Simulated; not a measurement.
**Si2NH5F (SMILES N[Si](F)[SiH3]): a chain of runs**

We compute a series of 110 runs (U-r2SCAN/def2-SVP, r2SCAN/def2-SVP, UPBE/def2-SVP, PBE/def2-SVP, UB3LYP/def2-SVP, B3LYP/def2-SVP, UHF/def2-SVP, HF/def2-SVP, and more) of FH5NSi2 and its partners. 

The calculation is run with an electronic-structure code.

**1. The molecule**

Si2NH5F has 9 atoms, charge 0, and is taken as a doublet. SMILES: `N[Si](F)[SiH3]`. The coordinates come from a PBE0-D4/def2-TZVP relaxation. This is one conformer, not always the lowest. The run starts from this shape.

Bond lengths: N1–Si2 1.703 Å, Si2–F3 1.616 Å, Si2–Si4 2.346 Å, N1–H5 1.007 Å, N1–H6 1.008 Å, Si4–H7 1.485 Å, Si4–H8 1.492 Å, Si4–H9 1.486 Å. Some angles: N1–Si2–F3 112.7°, N1–Si2–Si4 109.4°, F3–Si2–Si4 108.8°, Si2–N1–H5 122.8°, Si2–N1–H6 123.0°, Si2–Si4–H7 109.3°, Si2–Si4–H8 112.4°, Si2–Si4–H9 108.4°, H5–N1–H6 112.1°, H7–Si4–H8 108.9°.

**2. A geometry optimisation at U-r2SCAN/def2-SVP (paw set gaussian, start density atoms) (run 1)**

run.yaml reads:

```yaml
crystal:
  periodic: [false, false, false]
  atoms:
    - {symbol: N, position_ang: [-0.977000, 1.372900, -0.683600]}
    - {symbol: Si, position_ang: [-0.847900, -0.322400, -0.578100]}
    - {symbol: F, position_ang: [-0.495500, -1.010700, -1.997200]}
    - {symbol: Si, position_ang: [0.823900, -0.883000, 0.969100]}
    - {symbol: H, position_ang: [-1.742300, 1.833700, -1.147400]}
    - {symbol: H, position_ang: [-0.198200, 1.993200, -0.528800]}
    - {symbol: H, position_ang: [1.132000, -2.331800, 0.856500]}
    - {symbol: H, position_ang: [2.078500, -0.103500, 0.756900]}
    - {symbol: H, position_ang: [0.315000, -0.594800, 2.335600]}
basis:
  gaussian: {orbitals: def2-SVP}
magnetization: {spin_polarized: true, initial_magnetization: 1}
hamiltonian: {xc: r2scan}
relax: {}
```

Started as:

```sh
dft run run.yaml --threads 1 --pin off --max-ram 3480MiB --events-out events.jsonl --progress --plain --runs-dir runs
```

The program printed:

```text
Warning: RAYON_NUM_THREADS=1 ignored (pool sized by the plan → 1); use --threads N
The last accepted step is kept in runs//last_step.txt (removed where the run ends without a failure and the disk answers)
[... 7 lines left out ...]
1002 factors; their error is unknown
[... 10 lines left out ...]
1002 factors; their error is unknown
[... 5 lines left out ...]
1002 factors; their error is unknown
[... 6 lines left out ...]
1002 factors; their error is unknown
[... 5 lines left out ...]
1002 factors; their error is unknown
[... 4 lines left out ...]
1002 factors; their error is unknown
[... 4 lines left out ...]
Total energy: -20032.64248062 eV, -736.1860325499 hartree
[... 9 lines left out ...]
Dipole moment:    -0.072374     0.438281     0.110680 e Å
```

Wall time 54 s (1 thread of Arm Neoverse V1, shared host); peak memory 0.19 GiB.

The path in brief:

```
step  energy from the first frame kept (eV)  largest force (eV/Å)
   1                                 0.0000                1.0017
   2                                -0.0176                0.5705
   3                                -0.0227                0.1150
   4                                -0.0243                0.0455
   5                                -0.0245                0.0100
```

After the run. Bond lengths: N1–Si2 1.718 Å, Si2–F3 1.647 Å, Si2–Si4 2.350 Å, N1–H5 1.015 Å, N1–H6 1.016 Å, Si4–H7 1.493 Å, Si4–H8 1.501 Å, Si4–H9 1.495 Å. Some angles: N1–Si2–F3 112.9°, N1–Si2–Si4 108.4°, F3–Si2–Si4 108.5°, Si2–N1–H5 122.9°, Si2–N1–H6 123.4°, Si2–Si4–H7 110.0°, Si2–Si4–H8 111.9°, Si2–Si4–H9 108.9°, H5–N1–H6 111.7°, H7–Si4–H8 108.7°.

**3. The singlet cation: a structure relaxation at r2SCAN/def2-SVP (paw set gaussian, start density atoms) (run 2)**

in.yaml reads:

```yaml
crystal:
  periodic: [false, false, false]
  atoms:
    - {symbol: N, position_ang: [-0.977000, 1.372900, -0.683600]}
    - {symbol: Si, position_ang: [-0.847900, -0.322400, -0.578100]}
    - {symbol: F, position_ang: [-0.495500, -1.010700, -1.997200]}
    - {symbol: Si, position_ang: [0.823900, -0.883000, 0.969100]}
    - {symbol: H, position_ang: [-1.742300, 1.833700, -1.147400]}
    - {symbol: H, position_ang: [-0.198200, 1.993200, -0.528800]}
    - {symbol: H, position_ang: [1.132000, -2.331800, 0.856500]}
    - {symbol: H, position_ang: [2.078500, -0.103500, 0.756900]}
    - {symbol: H, position_ang: [0.315000, -0.594800, 2.335600]}
basis:
  gaussian: {orbitals: def2-SVP}
total_charge: 1
hamiltonian: {xc: r2scan}
relax: {}
```

Started as:

```sh
dft run in.yaml --threads 1 --pin off --max-ram 3480MiB --events-out events.jsonl --progress --plain --runs-dir runs
```

The program printed:

```text
Warning: RAYON_NUM_THREADS=1 ignored (pool sized by the plan → 1); use --threads N
The last accepted step is kept in runs//last_step.txt (removed where the run ends without a failure and the disk answers)
[... 18 lines left out ...]
1002 factors; their error is unknown
[... 12 lines left out ...]
1002 factors; their error is unknown
[... 11 lines left out ...]
1002 factors; their error is unknown
[... 5 lines left out ...]
1002 factors; their error is unknown
[... 5 lines left out ...]
1002 factors; their error is unknown
[... 6 lines left out ...]
1002 factors; their error is unknown
[... 5 lines left out ...]
1002 factors; their error is unknown
[... 4 lines left out ...]
1002 factors; their error is unknown
[... 4 lines left out ...]
Total energy: -20026.22598552 eV, -735.9502307043 hartree
[... 9 lines left out ...]
Dipole moment:     0.051264     0.575560     0.293479 e Å
```

It took 54 s on 1 thread of Arm Neoverse V1, shared host; peak memory 0.14 GiB.

Steps, from the record of the run:

| step | energy from the first frame kept (eV) | largest force (eV/Å) |
| --- | --- | --- |
| 1 | 0.0000 | 3.3694 |
| 2 | -0.7556 | 2.3335 |
| 3 | -1.0455 | 1.9033 |
| 4 | -1.2679 | 1.7647 |
| 5 | -1.4572 | 1.4489 |
| 6 | -1.4979 | 0.3809 |
| 7 | -1.5176 | 0.1240 |
| 8 | -1.5186 | 0.0302 |
| 9 | -1.5186 | 0.0313 |
| 10 | -1.5188 | 0.0059 |

After the run. Bond lengths: N1–Si2 1.657 Å, Si2–F3 1.591 Å, Si2–Si4 2.364 Å, N1–H5 1.023 Å, N1–H6 1.021 Å, Si4–H7 1.483 Å, Si4–H8 1.486 Å, Si4–H9 1.485 Å. Some angles: N1–Si2–F3 111.6°, N1–Si2–Si4 128.3°, F3–Si2–Si4 120.1°, Si2–N1–H5 123.6°, Si2–N1–H6 123.9°, Si2–Si4–H7 102.7°, Si2–Si4–H8 103.3°, Si2–Si4–H9 103.3°, H5–N1–H6 112.5°, H7–Si4–H8 115.4°.

Runs 3 to 30 aren't shown in full; the table further down has their settings and results.

**4. The H atom: a single-point energy at UHF/def2-SVP (paw set gaussian, start density atoms) (run 31)**

job.yaml reads:

```yaml
crystal:
  periodic: [false, false, false]
  atoms:
    - {symbol: H, position_ang: [1.132000, -2.331800, 0.856500]}
basis:
  gaussian: {orbitals: def2-SVP}
magnetization: {spin_polarized: true, initial_magnetization: 1}
hamiltonian: {xc: hf}
```

Run the same way, it converges to -0.49928 Eh (log not shown).

Runs 32 to 122 aren't shown in full; the table further down has their settings and results.

**5. Si2H3F: the energy at BLYP/def2-SVP (paw set gaussian, start density atoms) (run 123)**

job.yaml reads:

```yaml
crystal:
  periodic: [false, false, false]
  atoms:
    - {symbol: Si, position_ang: [-1.040285, -0.361612, -0.591324]}
    - {symbol: F, position_ang: [-0.206192, -0.907556, -1.903034]}
    - {symbol: Si, position_ang: [0.753398, -0.898207, 0.975690]}
    - {symbol: H, position_ang: [1.070518, -2.361504, 0.879822]}
    - {symbol: H, position_ang: [1.988555, -0.144184, 0.578309]}
    - {symbol: H, position_ang: [0.440007, -0.573136, 2.403337]}
basis:
  gaussian:
    orbitals: def2-SVP
hamiltonian:
  xc: {name: BLYP}
```

Started as:

```sh
dft run job.yaml --threads 1 --pin off --max-ram 3480MiB --events-out events.jsonl --progress --plain --runs-dir runs
```

The program printed:

```text
Warning: RAYON_NUM_THREADS=1 ignored (pool sized by the plan → 1); use --threads N
Functional definition: BLYP
  name "BLYP"
  parameter beta = 0.0042
  parameter a = 0.04918
  parameter b = 0.132
  parameter c = 0.2533
  parameter d = 0.349
  exchange = b88_x(beta = beta)
  correlation = lyp_c(a = a, b = b, c = c, d = d)
714 factors; their error is unknown
mean field evaluation 1: about -18510.3208 eV, gradient 3.6e1 eV
mean field evaluation 2: about -18490.4358 eV, gradient 1.1e2 eV
mean field evaluation 4: about -18512.8953 eV, gradient 5.7e0 eV
mean field evaluation 8: about -18513.0210 eV, gradient 5.8e-2 eV
mean field evaluation 16: about -18512.9496 eV, gradient 2.2e-5 eV
mean field -18512.94964565 eV, -680.3383509495 hartree, gradient 2.2e-5 eV, S^2 0.000000; 0 other end points of the search recorded, 0 dependent functions left out
reference -18512.94994580 eV, -680.3383619799 hartree; 20, 20 occupied and 45, 45 virtual orbitals, 714 factors
Total energy: -18512.94994580 eV, -680.3383619799 hartree
```

It took 1.1 s on 1 thread of Arm Neoverse V1, shared host.

**6. The series**

```csv
run,level,broken bond,task,partner,energy (Eh),wall time
1,"U-r2SCAN/def2-SVP (paw set gaussian, start density atoms)",–,optimise,base,-736.186033,54 s
2,"r2SCAN/def2-SVP (paw set gaussian, start density atoms)",–,optimise,cation,-735.950231,54 s
3,"r2SCAN/def2-SVP (paw set gaussian, start density atoms)",–,optimise,anion,-736.230189,76 s
4,"r2SCAN/def2-SVP (paw set gaussian, start density atoms)","(6, 1)",optimise,fragment,-735.574981,1.7 min
5,"r2SCAN/def2-SVP (paw set gaussian, start density atoms)","(7, 4)",optimise,fragment,-735.584449,98 s
6,"r2SCAN/def2-SVP (paw set gaussian, start density atoms)","(2, 1)",optimise,fragment,-680.251746,39 s
8,"UPBE/def2-SVP (paw set gaussian, start density atoms)",–,energy,base,-735.842700,3.6 s
9,"PBE/def2-SVP (paw set gaussian, start density atoms)",–,energy,cation,-735.612766,2 s
10,"PBE/def2-SVP (paw set gaussian, start density atoms)",–,energy,anion,-735.889970,2 s
11,"UPBE/def2-SVP (paw set gaussian, start density atoms)","(6, 1)",energy,fragment,-0.498629,0.08 s
12,"PBE/def2-SVP (paw set gaussian, start density atoms)","(6, 1)",energy,fragment,-735.239035,1.6 s
13,"UPBE/def2-SVP (paw set gaussian, start density atoms)","(7, 4)",energy,fragment,-0.498629,0.09 s
14,"PBE/def2-SVP (paw set gaussian, start density atoms)","(7, 4)",energy,fragment,-735.250131,1.7 s
15,"PBE/def2-SVP (paw set gaussian, start density atoms)","(2, 1)",energy,fragment,-679.954825,1.2 s
17,"UB3LYP/def2-SVP (paw set gaussian, start density atoms)",–,energy,base,-736.350815,4.8 s
18,"B3LYP/def2-SVP (paw set gaussian, start density atoms)",–,energy,cation,-736.119307,2.6 s
19,"B3LYP/def2-SVP (paw set gaussian, start density atoms)",–,energy,anion,-736.400174,2.9 s
20,"UB3LYP/def2-SVP (paw set gaussian, start density atoms)","(6, 1)",energy,fragment,-0.501259,0.1 s
21,"B3LYP/def2-SVP (paw set gaussian, start density atoms)","(6, 1)",energy,fragment,-735.739961,2.4 s
22,"UB3LYP/def2-SVP (paw set gaussian, start density atoms)","(7, 4)",energy,fragment,-0.501259,0.1 s
23,"B3LYP/def2-SVP (paw set gaussian, start density atoms)","(7, 4)",energy,fragment,-735.746148,2.6 s
24,"B3LYP/def2-SVP (paw set gaussian, start density atoms)","(2, 1)",energy,fragment,-680.396211,1.4 s
26,"UHF/def2-SVP (paw set gaussian, start density atoms)",–,energy,base,-734.397671,1.6 s
27,"HF/def2-SVP (paw set gaussian, start density atoms)",–,energy,cation,-734.177565,0.86 s
28,"HF/def2-SVP (paw set gaussian, start density atoms)",–,energy,anion,-734.408415,0.97 s
29,"UHF/def2-SVP (paw set gaussian, start density atoms)","(6, 1)",energy,fragment,-0.499278,0.04 s
30,"HF/def2-SVP (paw set gaussian, start density atoms)","(6, 1)",energy,fragment,-733.785045,0.79 s
31,"UHF/def2-SVP (paw set gaussian, start density atoms)","(7, 4)",energy,fragment,-0.499278,0.06 s
32,"HF/def2-SVP (paw set gaussian, start density atoms)","(7, 4)",energy,fragment,-733.787896,0.78 s
33,"HF/def2-SVP (paw set gaussian, start density atoms)","(2, 1)",energy,fragment,-678.772121,0.41 s
35,"UMP2/def2-SVP (paw set gaussian, start density atoms)",–,energy,base,-734.932395,1.8 s
36,"MP2/def2-SVP (paw set gaussian, start density atoms)",–,energy,cation,-734.711962,1.1 s
37,"MP2/def2-SVP (paw set gaussian, start density atoms)",–,energy,anion,-734.968289,1.2 s
38,"UHF/def2-SVP (paw set gaussian, start density atoms)","(6, 1)",energy,fragment,-0.499278,0.04 s
39,"MP2/def2-SVP (paw set gaussian, start density atoms)","(6, 1)",energy,fragment,-734.333840,1 s
40,"UHF/def2-SVP (paw set gaussian, start density atoms)","(7, 4)",energy,fragment,-0.499278,0.04 s
41,"MP2/def2-SVP (paw set gaussian, start density atoms)","(7, 4)",energy,fragment,-734.335140,1.1 s
42,"MP2/def2-SVP (paw set gaussian, start density atoms)","(2, 1)",energy,fragment,-679.137226,0.56 s
44,"U-wB97M-V/def2-SVP (paw set gaussian, start density atoms)",–,energy,base,-736.205883,21 s
45,"wB97M-V/def2-SVP (paw set gaussian, start density atoms)",–,energy,cation,-735.980637,13 s
46,"wB97M-V/def2-SVP (paw set gaussian, start density atoms)",–,energy,anion,-736.257705,13 s
47,"U-wB97M-V/def2-SVP (paw set gaussian, start density atoms)","(6, 1)",energy,fragment,-0.491712,0.2 s
48,"wB97M-V/def2-SVP (paw set gaussian, start density atoms)","(6, 1)",energy,fragment,-735.603815,12 s
49,"U-wB97M-V/def2-SVP (paw set gaussian, start density atoms)","(7, 4)",energy,fragment,-0.491712,0.22 s
50,"wB97M-V/def2-SVP (paw set gaussian, start density atoms)","(7, 4)",energy,fragment,-735.617917,13 s
51,"wB97M-V/def2-SVP (paw set gaussian, start density atoms)","(2, 1)",energy,fragment,-680.279175,7.8 s
53,"UCCSD(T)/def2-SVP (paw set gaussian, start density atoms)",–,energy,base,-734.989818,23 s
54,"CCSD(T)/def2-SVP (paw set gaussian, start density atoms)",–,energy,cation,-734.768039,6.3 s
55,"CCSD(T)/def2-SVP (paw set gaussian, start density atoms)",–,energy,anion,-735.031006,6.9 s
56,"UHF/def2-SVP (paw set gaussian, start density atoms)","(6, 1)",energy,fragment,-0.499278,0.04 s
57,"CCSD(T)/def2-SVP (paw set gaussian, start density atoms)","(6, 1)",energy,fragment,-734.386719,5.1 s
58,"UHF/def2-SVP (paw set gaussian, start density atoms)","(7, 4)",energy,fragment,-0.499278,0.04 s
59,"CCSD(T)/def2-SVP (paw set gaussian, start density atoms)","(7, 4)",energy,fragment,-734.390750,5.1 s
60,"CCSD(T)/def2-SVP (paw set gaussian, start density atoms)","(2, 1)",energy,fragment,-679.187543,1.4 s
62,"U-r2SCAN/def2-SVP (paw set gaussian, start density atoms)",–,energy,base,-736.186033,8.7 s
63,"r2SCAN/def2-SVP (paw set gaussian, start density atoms)",–,energy,cation,-735.950231,4.2 s
64,"r2SCAN/def2-SVP (paw set gaussian, start density atoms)",–,energy,anion,-736.230189,4.8 s
65,"U-r2SCAN/def2-SVP (paw set gaussian, start density atoms)","(6, 1)",energy,fragment,-0.499209,0.32 s
66,"r2SCAN/def2-SVP (paw set gaussian, start density atoms)","(6, 1)",energy,fragment,-735.574980,4.2 s
67,"U-r2SCAN/def2-SVP (paw set gaussian, start density atoms)","(7, 4)",energy,fragment,-0.499209,0.32 s
68,"r2SCAN/def2-SVP (paw set gaussian, start density atoms)","(7, 4)",energy,fragment,-735.584448,4.8 s
69,"r2SCAN/def2-SVP (paw set gaussian, start density atoms)","(2, 1)",energy,fragment,-680.251746,2.4 s
71,"UPBE0-D4/def2-SVP (paw set gaussian, start density atoms)",–,energy,base,-735.912332,5.1 s
72,"PBE0-D4/def2-SVP (paw set gaussian, start density atoms)",–,energy,cation,-735.677076,2.5 s
73,"PBE0-D4/def2-SVP (paw set gaussian, start density atoms)",–,energy,anion,-735.960283,2.6 s
74,"UPBE0-D4/def2-SVP (paw set gaussian, start density atoms)","(6, 1)",energy,fragment,-0.500291,0.06 s
75,"PBE0-D4/def2-SVP (paw set gaussian, start density atoms)","(6, 1)",energy,fragment,-735.298595,2.2 s
76,"UPBE0-D4/def2-SVP (paw set gaussian, start density atoms)","(7, 4)",energy,fragment,-0.500291,0.06 s
77,"PBE0-D4/def2-SVP (paw set gaussian, start density atoms)","(7, 4)",energy,fragment,-735.312192,2.5 s
78,"PBE0-D4/def2-SVP (paw set gaussian, start density atoms)","(2, 1)",energy,fragment,-680.012817,1.4 s
80,"USVWN5/def2-SVP (paw set gaussian, start density atoms)",–,energy,base,-732.883091,1.7 s
81,"SVWN5/def2-SVP (paw set gaussian, start density atoms)",–,energy,cation,-732.654714,1.1 s
82,"SVWN5/def2-SVP (paw set gaussian, start density atoms)",–,energy,anion,-732.933838,1.2 s
83,"USVWN5/def2-SVP (paw set gaussian, start density atoms)","(6, 1)",energy,fragment,-0.477468,0.06 s
84,"SVWN5/def2-SVP (paw set gaussian, start density atoms)","(6, 1)",energy,fragment,-732.288745,1 s
85,"USVWN5/def2-SVP (paw set gaussian, start density atoms)","(7, 4)",energy,fragment,-0.477468,0.06 s
86,"SVWN5/def2-SVP (paw set gaussian, start density atoms)","(7, 4)",energy,fragment,-732.309029,1.1 s
87,"SVWN5/def2-SVP (paw set gaussian, start density atoms)","(2, 1)",energy,fragment,-677.382395,0.62 s
89,"UB2PLYP/def2-SVP (paw set gaussian, start density atoms)",–,energy,base,-735.918667,5.7 s
90,"B2PLYP/def2-SVP (paw set gaussian, start density atoms)",–,energy,cation,-735.693119,3.9 s
91,"B2PLYP/def2-SVP (paw set gaussian, start density atoms)",–,energy,anion,-735.961875,4.2 s
92,"UB2PLYP/def2-SVP (paw set gaussian, start density atoms)","(6, 1)",energy,fragment,-0.497926,0.08 s
93,"B2PLYP/def2-SVP (paw set gaussian, start density atoms)","(6, 1)",energy,fragment,-735.315225,3.6 s
94,"UB2PLYP/def2-SVP (paw set gaussian, start density atoms)","(7, 4)",energy,fragment,-0.497926,0.08 s
95,"B2PLYP/def2-SVP (paw set gaussian, start density atoms)","(7, 4)",energy,fragment,-735.318422,3.9 s
96,"B2PLYP/def2-SVP (paw set gaussian, start density atoms)","(2, 1)",energy,fragment,-680.020995,2.1 s
98,"RPA@PBE/def2-SVP (paw set gaussian, start density atoms)",–,energy,base,-735.248208,6.6 s
99,"RPA@PBE/def2-SVP (paw set gaussian, start density atoms)",–,energy,cation,-735.021356,3.9 s
100,"RPA@PBE/def2-SVP (paw set gaussian, start density atoms)",–,energy,anion,-735.297398,3.6 s
101,"RPA@PBE/def2-SVP (paw set gaussian, start density atoms)","(6, 1)",energy,fragment,-0.512310,0.08 s
102,"RPA@PBE/def2-SVP (paw set gaussian, start density atoms)","(6, 1)",energy,fragment,-734.634757,3.3 s
103,"RPA@PBE/def2-SVP (paw set gaussian, start density atoms)","(7, 4)",energy,fragment,-0.512310,0.08 s
104,"RPA@PBE/def2-SVP (paw set gaussian, start density atoms)","(7, 4)",energy,fragment,-734.636760,3.3 s
105,"RPA@PBE/def2-SVP (paw set gaussian, start density atoms)","(2, 1)",energy,fragment,-679.373243,1.8 s
107,"UCAM-B3LYP/def2-SVP (paw set gaussian, start density atoms)",–,energy,base,-736.267827,5.7 s
108,"CAM-B3LYP/def2-SVP (paw set gaussian, start density atoms)",–,energy,cation,-736.035816,2.9 s
109,"CAM-B3LYP/def2-SVP (paw set gaussian, start density atoms)",–,energy,anion,-736.314985,3.3 s
110,"UCAM-B3LYP/def2-SVP (paw set gaussian, start density atoms)","(6, 1)",energy,fragment,-0.497895,0.12 s
111,"CAM-B3LYP/def2-SVP (paw set gaussian, start density atoms)","(6, 1)",energy,fragment,-735.656182,2.6 s
112,"UCAM-B3LYP/def2-SVP (paw set gaussian, start density atoms)","(7, 4)",energy,fragment,-0.497895,0.12 s
113,"CAM-B3LYP/def2-SVP (paw set gaussian, start density atoms)","(7, 4)",energy,fragment,-735.663045,2.7 s
114,"CAM-B3LYP/def2-SVP (paw set gaussian, start density atoms)","(2, 1)",energy,fragment,-680.335866,1.6 s
116,"UBLYP/def2-SVP (paw set gaussian, start density atoms)",–,energy,base,-736.264850,3.9 s
117,"BLYP/def2-SVP (paw set gaussian, start density atoms)",–,energy,cation,-736.042348,2.1 s
118,"BLYP/def2-SVP (paw set gaussian, start density atoms)",–,energy,anion,-736.308719,2 s
119,"UBLYP/def2-SVP (paw set gaussian, start density atoms)","(6, 1)",energy,fragment,-0.496404,0.08 s
120,"BLYP/def2-SVP (paw set gaussian, start density atoms)","(6, 1)",energy,fragment,-735.666723,1.8 s
121,"UBLYP/def2-SVP (paw set gaussian, start density atoms)","(7, 4)",energy,fragment,-0.496404,0.08 s
122,"BLYP/def2-SVP (paw set gaussian, start density atoms)","(7, 4)",energy,fragment,-735.670438,2 s
123,"BLYP/def2-SVP (paw set gaussian, start density atoms)","(2, 1)",energy,fragment,-680.338362,1.1 s
```

**7. Outcome**

| quantity | value |
| --- | --- |
| Si2H3F, run 123: total energy | -680.33836 Eh |
| adiabatic electron affinity (to the singlet anion, no zero-point term), U-r2SCAN/def2-SVP | 1.202 eV |
| adiabatic electron affinity (to the singlet anion, shapes relaxed at r2SCAN/def2-SVP, no zero-point term), USVWN5/def2-SVP | 1.381 eV |
| adiabatic electron affinity (to the singlet anion, shapes relaxed at r2SCAN/def2-SVP, no zero-point term), RPA@PBE/def2-SVP | 1.339 eV |
| dissociation energy of the H6–N1 bond into doublet H and singlet Si2NH4F (shapes relaxed at r2SCAN/def2-SVP, no zero-point term), UPBE/def2-SVP | 2.858 eV |
| dissociation energy of the H6–N1 bond into doublet H and singlet Si2NH4F (shapes relaxed at r2SCAN/def2-SVP, no zero-point term), UHF/def2-SVP | 3.084 eV |
| dissociation energy of the H7–Si4 bond into doublet H and singlet Si2NH4F (shapes relaxed at r2SCAN/def2-SVP, no zero-point term), UPBE0-D4/def2-SVP | 2.717 eV |
| dissociation energy of the H7–Si4 bond into doublet H and singlet Si2NH4F (shapes relaxed at r2SCAN/def2-SVP, no zero-point term), UBLYP/def2-SVP | 2.667 eV |
| adiabatic ionisation energy (to the singlet cation, shapes relaxed at r2SCAN/def2-SVP, no zero-point term), UMP2/def2-SVP | 5.998 eV |

**Reading.** At U-r2SCAN/def2-SVP: the adiabatic electron affinity (to the singlet anion, no zero-point term) is 1.20 eV (116 kJ/mol). At USVWN5/def2-SVP: the adiabatic electron affinity (to the singlet anion, shapes relaxed at r2SCAN/def2-SVP, no zero-point term) is 1.38 eV (133 kJ/mol). At RPA@PBE/def2-SVP: the adiabatic electron affinity (to the singlet anion, shapes relaxed at r2SCAN/def2-SVP, no zero-point term) is 1.34 eV (31 kcal/mol). At UPBE/def2-SVP: the dissociation energy of the H6–N1 bond into doublet H and singlet Si2NH4F (shapes relaxed at r2SCAN/def2-SVP, no zero-point term) is 2.86 eV (66 kcal/mol). At UHF/def2-SVP: the dissociation energy of the H6–N1 bond into doublet H and singlet Si2NH4F (shapes relaxed at r2SCAN/def2-SVP, no zero-point term) is 3.08 eV (298 kJ/mol). At UPBE0-D4/def2-SVP: the dissociation energy of the H7–Si4 bond into doublet H and singlet Si2NH4F (shapes relaxed at r2SCAN/def2-SVP, no zero-point term) is 2.72 eV (262 kJ/mol). Totals of different functionals can't be ranked against each other. In runs 42, 60 the log says that unrestricted orbitals would lower the reference, so the values rest on an unstable closed-shell determinant (other closed-shell runs at this shape may share the fault). All runs together took 12 min, the longest 1.7 min.
